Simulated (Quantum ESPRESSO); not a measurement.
Crystal: NaCa6.

```xyz
7
Lattice="5.3758 0.0000 0.0000 0.0000 5.3758 0.0000 0.0000 0.0000 5.3758" Properties=species:S:1:pos:R:3 pbc="T T T"
Na    0.0000    0.0000    0.0000
Ca    1.1128    2.6879    2.6879
Ca    2.6879    1.1128    2.6879
Ca    4.2630    2.6879    2.6879
Ca    2.6879    4.2630    2.6879
Ca    2.6879    2.6879    1.1128
Ca    2.6879    2.6879    4.2630
```

The cell was built by a generator and needn't be a form met in nature.

Program: Quantum ESPRESSO 7.5. Alike in all runs: no spin polarisation; cell as given; k mesh 5 × 5 × 5.

Q: Order these runs on this cell by their pressure, lowest first.
A. level PBE; potentials or basis SSSP 1.3 efficiency PBE; cutoff (eV) 748; smearing fermi-dirac 0.05 eV
B. level WC; potentials or basis PseudoDojo 0.5 SR PBE stringent; cutoff (eV) 1197; smearing fermi-dirac 0.136 eV
C. level LDA+rVV10; potentials or basis PseudoDojo 0.4.1 SR PBEsol standard; cutoff (eV) 1197; smearing cold 0.1 eV; form of the LDA correlation PW92; rVV10 parameter b 6.3; dos occupations tetrahedra_opt

A: C (25.8 GPa), B (30.7 GPa), A (33.6 GPa).

Caveats: the pressure on the cell as given is tens of GPa (some runs); the potentials were made for another functional, which shifts forces and pressure (some runs); rVV10's parameter b was fitted to another functional (some runs); so large a pressure means that the cell lies far from this level's equilibrium, or that cutoff or potentials fall short (some runs).

Run times: 3 timed runs behind this (inputs of 7 atoms) took 46 s to 8.2 min of wall time each, on one thread of AMD EPYC 9R45 (Zen 5). Of these: PBE single point, 46 s; WC band structure, 8.2 min. Each time covers all that its run computed. The hosts were shared with other jobs.
